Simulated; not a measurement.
Predict the output of the script below (the DFT code, driven from Python).

`relaxed_scan.py`:
```python
"""One bond of GeH3O2 held at set lengths while the rest relaxes."""

import warnings

import dft
import numpy as np

SETTINGS = {
    "basis_set": "def2-SVP",
    "xc": "b3lyp",
    "dispersion": "d4",
}


def main() -> None:
    warnings.simplefilter("ignore", dft.DeckWarning)

    mol = (
        dft.Crystal.molecule()
        .atom("O", (-1.171, -0.7651, -0.2295))
        .atom("Ge", (0.3019, 0.2009, -0.3847))
        .atom("O", (1.099, 0.2414, 1.1885))
        .atom("H", (-1.5301, -0.6953, -1.1572))
        .atom("H", (-0.0067, 1.6458, -0.8527))
        .atom("H", (1.3489, -0.6918, 1.3895))
    )

    model = mol.calculation()
    model = model.basis(gaussian=SETTINGS["basis_set"])
    model = model.functional(SETTINGS["xc"], dispersion=SETTINGS["dispersion"]).spin("collinear", total=1)
    symbols = [site.symbol for site in mol.cartesian_sites]
    pairs = [(0, 1), (0, 3), (1, 2), (1, 4), (2, 5)]
    print("held (A)   E (eV)        ", "  ".join(f"{symbols[i]}{i}-{symbols[j]}{j}" for i, j in pairs))
    for length in [1.62, 1.76, 1.91, 2.12, 2.38]:
        summary = model.relax(constraints=[dft.DistanceConstraint((1, 2), at=length)], force_tolerance=0.02, max_steps=60).run().report
        xyz = np.array(summary["positions_ang"])
        print(f"{length:6.2f} {summary['free_energy_ev']:14.5f}  ", "  ".join(f"{np.linalg.norm(xyz[i] - xyz[j]):.3f}" for i, j in pairs))


if __name__ == "__main__":
    main()
```

Running `python relaxed_scan.py` prints:
```text
held (A)   E (eV)         O0-Ge1  O0-H3  Ge1-O2  Ge1-H4  O2-H5
  1.62   -60651.64950   1.809  0.967  1.620  1.579  0.965
  1.76   -60652.08580   1.804  0.967  1.760  1.577  0.968
  1.91   -60651.94896   1.800  0.968  1.910  1.577  0.970
  2.12   -60651.35519   1.790  0.968  2.120  1.579  0.973
  2.38   -60650.57680   1.786  0.968  2.380  1.589  0.975
```

Caveats:
- Total energies depend on the basis set; only differences at equal settings carry meaning.
- The energies are electronic: no zero-point or thermal terms, and the basis set is short of its limit.
- The run takes the species as open-shell (spin multiplicity 2), which needn't be its ground state.
- b3lyp holds the VWN-RPA fit, as in Gaussian; the form of ORCA and Turbomole is b3lyp5.
- The script silences the warnings on its input, which a real study should read.
- Timing: 3.7 min on 1 thread of Arm Neoverse V2 (shared host), peak memory 0.27 GiB.
